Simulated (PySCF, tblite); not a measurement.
**C₅H₁₃B₂N₃: geometry, infrared bands and NMR shifts**

Aim: predict the infrared bands and NMR shifts of C₅H₁₃B₂N₃ (`CC#CBN(C)B(N)NC`).

Computed with tblite 0.8.0 and PySCF 2.14.0, with density-fitted response routines of our own, on a single molecule in the gas phase. Atoms are numbered from 0 throughout.

## Step 1: The starting structure

23 atoms, charge 0, multiplicity 1; geometry from: force field or distance geometry start.

Bonds of the start (Å): C0–C1 1.48, C1–C2 1.19, C2–B3 1.56, B3–N4 1.55, N4–C5 1.45, N4–B6 1.53, B6–N7 1.50, B6–N8 1.51, N8–C9 1.46, C0–H10 1.09, C0–H11 1.12, C0–H12 1.12, B3–H13 1.17, C5–H14 1.11, C5–H15 1.13, C5–H16 1.11, N7–H17 1.04, N7–H18 1.04, N8–H19 1.03, C9–H20 1.12, C9–H21 1.12, C9–H22 1.12.

## Step 2: Optimising the geometry with GFN2-xTB

Job settings and geometry (Å):

```
{"job": {"kind": "relax", "xc": "GFN2-xTB", "basis": "xTB"}, "charge": 0, "multiplicity": 1}
C      4.833600     0.021800     0.175300
C      3.381700     0.089600    -0.099100
C      2.214200     0.125100    -0.324400
B      0.690900     0.185500    -0.660600
N     -0.236100    -0.638200     0.273400
C     -0.231900    -2.006400    -0.213300
B     -1.617000    -0.028200     0.031700
N     -2.642800    -0.946100    -0.576200
N     -1.717800     1.465200    -0.137900
C     -2.902400     2.004200     0.532200
H      5.332800     0.769500    -0.442900
H      5.266800    -0.976800    -0.080000
H      4.975200     0.171900     1.271200
H      0.307600     0.464500    -1.735400
H     -0.411100    -2.057500    -1.303700
H     -1.128100    -2.515600     0.255700
H      0.699800    -2.544600     0.063200
H     -3.477600    -1.092900     0.020000
H     -2.874700    -0.721900    -1.562700
H     -0.882800     1.981100     0.189300
H     -2.844700     1.659000     1.601000
H     -3.795900     1.499700     0.090400
H     -2.944600     3.118200     0.480000
```

Launch:

```bash
$ OMP_NUM_THREADS=1 python probes_run.py task.json out
```

The driver reads the jobs from task.json and runs them one after another.

The log of the run:

```text
step      E/eV     max force
  0    -775.57446    3.472
  1    -775.84196    6.517
  2    -776.29605    1.556
  3    -776.45379    1.255
  4    -776.56273    0.644
  5    -776.63329    0.793
  6    -776.78108    1.325
  7    -776.95034    1.380
  8    -777.09716    0.984
  9    -777.23522    0.910
 10    -777.46542    0.704
 11    -777.53671    0.768
 12    -777.62184    0.735
 13    -777.67146    0.580
 14    -777.71611    0.451
 15    -777.74885    0.444
 16    -777.79450    0.767
 17    -777.85596    0.570
 18    -777.91728    0.492
 19    -777.95818    0.483
 20    -778.00306    0.462
 21    -778.03708    0.388
 22    -778.06676    0.364
 23    -778.08375    0.382
 24    -778.09385    0.557
 25    -778.11111    0.337
 26    -778.13697    0.436
 27    -778.16310    0.373
 28    -778.18482    0.415
 29    -778.20591    0.360
 30    -778.23375    0.598
 31    -778.24943    0.559
 32    -778.26542    0.496
 33    -778.27998    0.409
 34    -778.30018    0.280
 35    -778.31610    0.303
 36    -778.33542    0.346
 37    -778.34538    0.234
 38    -778.34708    0.554
 39    -778.35478    0.142
 40    -778.35788    0.123
 41    -778.36480    0.116
 42    -778.36742    0.098
 43    -778.36906    0.076
 44    -778.37006    0.072
 45    -778.37140    0.074
 46    -778.37264    0.080
 47    -778.37384    0.088
 48    -778.37499    0.084
 49    -778.37645    0.073
 50    -778.37830    0.078
 51    -778.38043    0.108
 52    -778.38265    0.128
 53    -778.38519    0.129
 54    -778.38843    0.161
 55    -778.39220    0.164
 56    -778.39580    0.145
 57    -778.39902    0.151
 58    -778.40240    0.133
 59    -778.40640    0.121
 60    -778.41059    0.132
 61    -778.41418    0.129
 62    -778.41718    0.100
 63    -778.42008    0.124
 64    -778.42308    0.148
 65    -778.42624    0.159
 66    -778.42976    0.156
 67    -778.43385    0.144
 68    -778.43837    0.162
 69    -778.44207    0.226
 70    -778.44675    0.227
 71    -778.45094    0.180
 72    -778.45649    0.112
 73    -778.45844    0.111
 74    -778.46103    0.103
 75    -778.46266    0.117
 76    -778.46450    0.115
 77    -778.46625    0.076
 78    -778.46727    0.074
 79    -778.46784    0.088
 80    -778.46837    0.060
 81    -778.46965    0.059
 82    -778.47055    0.063
 83    -778.47141    0.060
 84    -778.47208    0.065
 85    -778.47289    0.075
 86    -778.47388    0.063
 87    -778.47474    0.046
 88    -778.47524    0.048
 89    -778.47555    0.047
 90    -778.47588    0.044
 91    -778.47626    0.041
 92    -778.47660    0.034
 93    -778.47690    0.030
 94    -778.47718    0.032
 95    -778.47748    0.030
 96    -778.47774    0.034
 97    -778.47796    0.040
 98    -778.47826    0.043
 99    -778.47875    0.056
100    -778.47950    0.067
101    -778.48032    0.065
102    -778.48095    0.064
103    -778.48140    0.045
104    -778.48188    0.065
105    -778.48252    0.065
106    -778.48316    0.053
107    -778.48374    0.063
108    -778.48425    0.077
109    -778.48494    0.078
110    -778.48553    0.062
111    -778.48608    0.041
112    -778.48634    0.030
113    -778.48653    0.028
114    -778.48671    0.026
115    -778.48687    0.031
116    -778.48705    0.027
117    -778.48727    0.035
118    -778.48757    0.034
119    -778.48789    0.031
120    -778.48820    0.033
121    -778.48850    0.037
122    -778.48877    0.029
123    -778.48895    0.032
124    -778.48903    0.022
125    -778.48909    0.026
126    -778.48916    0.020
127    -778.48925    0.017
128    -778.48932    0.014
129    -778.48935    0.012
130    -778.48938    0.012
131    -778.48941    0.013
132    -778.48945    0.011
133    -778.48948    0.009
```

The steps of the relaxation: (not every step is listed)

| step | energy from step 0 (eV) | largest force (eV/Å) |
| --- | --- | --- |
| 0 | 0.0000 | 3.4723 |
| 1 | -0.2675 | 6.5172 |
| 2 | -0.7216 | 1.5560 |
| 3 | -0.8793 | 1.2546 |
| 4 | -0.9883 | 0.6444 |
| 5 | -1.0588 | 0.7930 |
| 6 | -1.2066 | 1.3251 |
| 7 | -1.3759 | 1.3803 |
| 8 | -1.5227 | 0.9840 |
| 20 | -2.4286 | 0.4617 |
| 32 | -2.6910 | 0.4965 |
| 44 | -2.7956 | 0.0717 |
| 56 | -2.8213 | 0.1454 |
| 68 | -2.8639 | 0.1615 |
| 80 | -2.8939 | 0.0597 |
| 92 | -2.9021 | 0.0336 |
| 104 | -2.9074 | 0.0648 |
| 116 | -2.9126 | 0.0270 |
| 128 | -2.9149 | 0.0141 |
| 129 | -2.9149 | 0.0121 |
| 130 | -2.9149 | 0.0124 |
| 131 | -2.9149 | 0.0127 |
| 132 | -2.9150 | 0.0111 |
| 133 | -2.9150 | 0.0088 |

Close pairs (by a distance rule), those that changed most:

```csv
bond,before (Å),after (Å),change (Å)
B3–N4,1.552,1.396,-0.156
B6–N8,1.506,1.407,-0.099
B6–N7,1.505,1.411,-0.094
N4–B6,1.529,1.470,-0.059
C2–B3,1.561,1.518,-0.043
C5–H15,1.132,1.092,-0.041
N7–H18,1.038,1.002,-0.036
N7–H17,1.036,1.003,-0.034
```

The end geometry stands in the next job.

## Step 3: Infrared spectrum with GFN2-xTB

Job settings and geometry (Å):

```
{"job": {"kind": "ir", "xc": "GFN2-xTB", "basis": "xTB"}, "charge": 0, "multiplicity": 1}
C      4.828190    -0.542882    -0.140285
C      3.438678    -0.135336    -0.190408
C      2.280379     0.199611    -0.229796
B      0.829547     0.646402    -0.260810
N     -0.212526    -0.279890    -0.182848
C      0.091145    -1.703400    -0.155855
B     -1.638645     0.076254    -0.174596
N     -2.593209    -0.882851    -0.573298
N     -2.029952     1.348081     0.283747
C     -3.345489     1.927557     0.382897
H      5.439696     0.126633    -0.745969
H      4.939211    -1.561117    -0.515672
H      5.186266    -0.508110     0.889378
H      0.601894     1.795947    -0.359516
H     -0.073923    -2.158435    -1.138187
H     -0.540150    -2.215592     0.572873
H      1.136096    -1.853334     0.112521
H     -3.579682    -0.704459    -0.582544
H     -2.352277    -1.768418    -0.975591
H     -1.307172     1.969706     0.606454
H     -3.638633     2.073744     1.429725
H     -4.080020     1.276787    -0.086666
H     -3.384175     2.900086    -0.118535
```

The log of the run:

```text
mode    cm-1     km/mol
  1     -15.8      0.11
  2      18.6      0.41
  3      46.7      0.88
  4      53.7      1.96
  5      67.0      0.79
  6     111.1      0.13
  7     167.5      1.04
  8     176.3      2.10
  9     216.8      2.65
 10     264.4      2.42
 11     283.3      3.22
 12     317.9     37.70
 13     319.1     17.88
 14     350.6     99.16
 15     364.9     14.59
 16     370.5      0.93
 17     404.1      1.73
 18     430.4      6.68
 19     516.5      7.00
 20     539.3      2.14
 21     574.1    148.98
 22     739.9    113.02
 23     752.0      2.32
 24     790.4     22.77
 25     832.0     16.34
 26     972.3      0.21
 27    1016.0      5.44
 28    1026.1     13.13
 29    1066.3     20.20
 30    1074.0     22.71
 31    1097.6    131.11
 32    1107.6      2.15
 33    1113.1      0.80
 34    1161.1     18.89
 35    1193.2     12.51
 36    1241.9    256.00
 37    1339.3     66.08
 38    1387.6     34.32
 39    1392.3    342.02
 40    1413.6    207.06
 41    1422.1    112.39
 42    1460.9      4.64
 43    1461.6    238.94
 44    1462.6      6.00
 45    1485.8      5.19
 46    1487.4      5.10
 47    1499.3     41.81
 48    1505.7     23.16
 49    1544.3    153.36
 50    2329.2    141.04
 51    2571.4    205.10
 52    2896.7     72.84
 53    2922.4     61.86
 54    2936.8     94.10
 55    2972.7     47.44
 56    2987.4     34.38
 57    2990.9     31.76
 58    3000.1     49.83
 59    3010.7     20.81
 60    3026.6     35.88
 61    3485.7      0.83
 62    3539.0      0.83
 63    3576.7      1.17
```

The strongest bands and the atoms that carry them (share of the mass-weighted mode):

| cm⁻¹ | km/mol | atoms |
| --- | --- | --- |
| 574 | 149.0 | H19 61 %, B6 16 %, N8 11 % |
| 1242 | 256.0 | B6 34 %, N4 21 %, H19 17 % |
| 1392 | 342.0 | N4 20 %, B3 19 %, H16 13 % |
| 1414 | 207.1 | H21 28 %, H20 16 %, H22 15 %, C9 15 % |
| 1462 | 238.9 | N8 27 %, B6 24 %, H20 12 %, H22 11 % |
| 1544 | 153.4 | H17 36 %, H18 35 %, N7 14 % |
| 2329 | 141.0 | C1 52 %, C2 46 % |
| 2571 | 205.1 | H13 92 % |

## Step 4: Nuclear shieldings: PBE0/pcSseg-1

The job, as its differences from that of step 3:

```diff
@@ -1,2 +1,2 @@
-{"job": {"kind": "ir", "xc": "GFN2-xTB", "basis": "xTB"}, "charge": 0, "multiplicity": 1}
+{"job": {"kind": "nmr", "xc": "PBE0", "basis": "pcSseg-1"}, "charge": 0, "multiplicity": 1}
 C      4.828190    -0.542882    -0.140285
```

Level: GIAO PBE0/pcSseg-1 NMR shielding, non-relativistic, gas phase.

The log of the run:

```text
coarse grid: 18848 points
cycle   1  E = -411.7173450262  dE =  1.229e+00  |g| = 6.132e-01  |ddm| = 4.338e+00
cycle   2  E = -411.6764056471  dE =  4.094e-02  |g| = 7.533e-01  |ddm| = 1.266e+00
cycle   3  E = -411.8029292145  dE = -1.265e-01  |g| = 2.022e-01  |ddm| = 7.361e-01
cycle   4  E = -411.8123680070  dE = -9.439e-03  |g| = 6.186e-02  |ddm| = 1.863e-01
cycle   5  E = -411.8132132374  dE = -8.452e-04  |g| = 1.896e-02  |ddm| = 5.643e-02
cycle   6  E = -411.8132980691  dE = -8.483e-05  |g| = 4.555e-03  |ddm| = 1.941e-02
cycle   7  E = -411.8133021773  dE = -4.108e-06  |g| = 1.693e-03  |ddm| = 4.295e-03
final grid: 181272 points
cycle   8  E = -411.8626767587  dE = -6.025e-05  |g| = 1.048e-02  |ddm| = 4.691e-02
cycle   9  E = -411.8626695911  dE =  7.168e-06  |g| = 1.221e-02  |ddm| = 1.702e-02
cycle  10  E = -411.8627020214  dE = -3.243e-05  |g| = 9.608e-04  |ddm| = 8.567e-03
cycle  11  E = -411.8627022407  dE = -2.194e-07  |g| = 2.450e-04  |ddm| = 1.053e-03
cycle  12  E = -411.8627022489  dE = -8.150e-09  |g| = 1.566e-04  |ddm| = 2.691e-04
cycle  13  E = -411.8627022542  dE = -5.304e-09  |g| = 5.000e-05  |ddm| = 1.391e-04
cycle  14  E = -411.8627022548  dE = -6.223e-10  |g| = 1.026e-05  |ddm| = 4.568e-05
converged SCF energy = -411.8627022548

GIAO shielding tensors (ppm)
atom      isotropic    diamagn.    paramagn.     s11        s22        s33       span
  0 C      180.261     252.349     -72.088    172.711    173.308    194.765     22.055
  1 C       68.152     279.078    -210.927     -9.496      1.039    212.912    222.408
  2 C       92.794     258.076    -165.282      0.516      4.425    273.442    272.926
  3 B       71.307     201.373    -130.066     37.968     61.539    114.413     76.446
  4 N      117.124     328.330    -211.206    -28.764    134.315    245.822    274.586
  5 C      148.314     248.516    -100.202    131.276    133.157    180.509     49.233
  6 B       78.043     198.107    -120.064     54.661     76.993    102.475     47.815
  7 N      216.947     318.485    -101.538    186.426    221.603    242.812     56.386
  8 N      206.016     327.209    -121.193    169.722    210.989    237.337     67.615
  9 C      155.936     238.443     -82.507    131.877    150.571    185.360     53.483
 10 H       29.481      26.140       3.341     24.495     27.710     36.238     11.743
 11 H       29.560      29.550       0.011     24.399     28.325     35.957     11.558
 12 H       29.535      28.462       1.072     24.788     27.808     36.008     11.220
 13 H       27.010      35.431      -8.421     23.835     26.368     30.825      6.990
 14 H       28.868      32.317      -3.449     24.830     27.128     34.646      9.816
 15 H       28.975      32.549      -3.574     24.528     28.363     34.033      9.505
 16 H       27.411      33.150      -5.739     21.813     28.122     32.298     10.485
 17 H       29.728      32.020      -2.292     22.336     28.573     38.275     15.939
 18 H       29.642      33.412      -3.770     22.331     28.869     37.725     15.395
 19 H       29.565      38.196      -8.631     19.644     31.458     37.593     17.949
 20 H       28.727      26.253       2.474     23.375     26.569     36.238     12.862
 21 H       29.167      28.167       1.000     24.447     29.270     33.785      9.338
 22 H       28.781      26.036       2.745     23.390     26.766     36.187     12.797
```

It took 87 s on 1 thread of Arm Neoverse N1, shared host; peak memory 1.1 GiB.

Shifts follow as δ = σ(reference) − σ, with reference shieldings (ppm) from runs at the same level and on the same kind of geometry: 1H TMS 31.72, 13C TMS 186.9, 15N NH3 267.7, 11B BF3·OEt2 100.1. The references are single molecules in the gas phase, so shifts against H2O, NH3, PH3, H3PO4 or CFCl3 are not on the usual liquid scales and can be off by tens of ppm. Atoms listed in one row are averaged.

```csv
atoms,environment,σ (ppm),δ (ppm),δ scaled to CDCl3
C1,alkyne carbon,68.2,118.8,114.0
C2,alkyne carbon,92.8,94.1,90.0
C5,methyl carbon bonded to N,148.3,38.6,35.8
C9,methyl carbon bonded to N,155.9,31.0,28.3
C0,propargylic methyl carbon,180.3,6.7,4.6
H13,"hydrogen on a boron bonded to C, N",27.01,4.71,–
"H14, H15, H16",hydrogen on a methyl carbon bonded to N,28.42,3.30,3.22
"H20, H21, H22",hydrogen on a methyl carbon bonded to N,28.89,2.83,2.77
"H10, H11, H12",hydrogen on a propargylic methyl carbon,29.53,2.19,2.17
H19,"hydrogen on a nitrogen bonded to C, B",29.57,2.15,–
"H17, H18",hydrogen on a nitrogen bonded to B,29.68,2.03,–
B3,"boron bonded to C, N, H",71.3,28.8,–
B6,boron bonded to 3 N,78.0,22.0,–
N4,"nitrogen bonded to C, 2 B",117.1,150.6,–
N8,"nitrogen bonded to C, B, H",206.0,61.7,–
N7,"nitrogen bonded to B, 2 H",216.9,50.8,–
```

The scaled column applies a straight-line fit of computed shieldings to shifts measured in CDCl3 (root-mean-square error 0.16 ppm for H, 1.9 ppm for C).

The run also stored atomic charges by several schemes (e):

```
atoms  Mulliken    IAO  Hirshfeld  ESP fit
   C0     -0.17  -0.44      -0.10    -0.57
   C1     -0.25  -0.02      -0.03     0.25
   C2     -0.25  -0.18      -0.14    -0.46
   B3      0.30   0.07       0.12     0.21
   N4     -0.65  -0.29      -0.16    -0.02
   C5     -0.11  -0.30      -0.07    -0.33
   B6      0.63   0.34       0.19     0.32
   N7     -0.50  -0.60      -0.27    -0.85
   N8     -0.56  -0.43      -0.20    -0.49
   C9     -0.09  -0.29      -0.06    -0.03
```

Mayer bond orders: C0–C1 1.18, C1–C2 2.54, C2–B3 1.05, B3–N4 1.31, N4–C5 0.96, N4–B6 0.92, B6–N7 1.19, B6–N8 1.18, N8–C9 0.99.

## Step 5: Summary of results

| quantity | value |
| --- | --- |
| strongest single infrared mode (GFN2-xTB) | 1392 cm⁻¹, 342 km/mol |
| zero-point energy (GFN2-xTB) | 117.1 kcal/mol |
| 13C shifts against TMS (PBE0/pcSseg-1) | 118.8, 94.1, 38.6, 31.0, 6.7 ppm |
| 1H shifts against TMS (PBE0/pcSseg-1, means over atoms taken as alike) | 4.71, 3.30, 2.83, 2.19, 2.15, 2.03 ppm |
| 11B shifts against BF3·OEt2 (PBE0/pcSseg-1) | 28.8, 22.0 ppm |
| 15N shifts against NH3 (PBE0/pcSseg-1) | 150.6, 61.7, 50.8 ppm |

What this shows: Relaxing lowered the energy by 2.915 eV in 133 steps; the close pair that moved most is B3–N4, from 1.552 to 1.396 Å. The lowest mode is slightly imaginary (16i cm⁻¹), a soft motion within the noise of the Hessian, so the minimum is not strictly shown. The strongest single mode, at 1392 cm⁻¹, is spread over many atoms; the largest shares are those of N4, B3. Unscaled tight-binding wavenumbers are off by several per cent, some by more. Its intensities can rank the bands wrongly.
